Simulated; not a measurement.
# Ag2Au: the cost of one run

Computed with an electronic-structure code (DFT PBE, scalar-relativistic, plane waves, PAW, unless a step's input says otherwise).

## 1. The structure to begin with

It takes space group P6/mmm (No. 191, hexagonal). The conventional cell has a = 4.338 Å, b = 4.338 Å, c = 3.425 Å, α = 90.00°, β = 90.00°, γ = 120.00°. Ag (site symmetry -6m2) is surrounded by 3 Ag at 2.50 Å. Au (site symmetry 6/mmm) is surrounded by 12 Ag at 3.03 Å and 2 Au at 3.42 Å.

Structure file:

```
CELL_PARAMETERS angstrom
4.33823 0.00000 0.00000
-2.16912 3.75702 0.00000
0.00000 0.00000 3.42492
ATOMIC_POSITIONS crystal
Ag 0.33333 0.66667 0.50000
Ag 0.66667 0.33333 0.50000
Au 0.00000 0.00000 0.00000
```

This is candidate A: ThCu2 type (P6/mmm, No. 191).

(A quick probe on a coarse mesh, which set the mesh and smearing, is not shown.)

## 3. Rough relaxation on the coarse mesh (candidate A)

The input, input.yaml:

```yaml
crystal:
  lattice:
    - [4.3382301334, 0.0, 0.0]
    - [-2.1691150666, 3.757017503, 0.0]
    - [0.0, 0.0, 3.4249188706]
  atoms:
    - { symbol: Ag, position: [0.3333333333, 0.6666666667, 0.5] }
    - { symbol: Ag, position: [0.6666666667, 0.3333333333, 0.5] }
    - { symbol: Au, position: [0.0, 0.0, 0.0] }
basis:
  ecutwfc: 420
kpoints:
  mp_grid: { grid: [6, 6, 6] }
hamiltonian:
  xc: pbe
scf:
  occupations: { method: gaussian, width: 0.1 }
  lower_state_search: "off"
output:
  forces: true
  stress: true
  eigenvalues: true
relax:
  adjacent_minimum: "off"
  f_tol: 0.04
  max_steps: 70
  cell: { stress_tol: 0.4 }
```

Started as:

```sh
> dft run input.yaml --threads 1 --pin off --max-ram 2560MiB --backend cpu --events-out ev --progress --plain --runs-dir out
```

Q: Estimate wall time and peak memory on 1 thread of Arm Neoverse V1, shared host.

About 29 s, with a peak of 0.35 GiB.
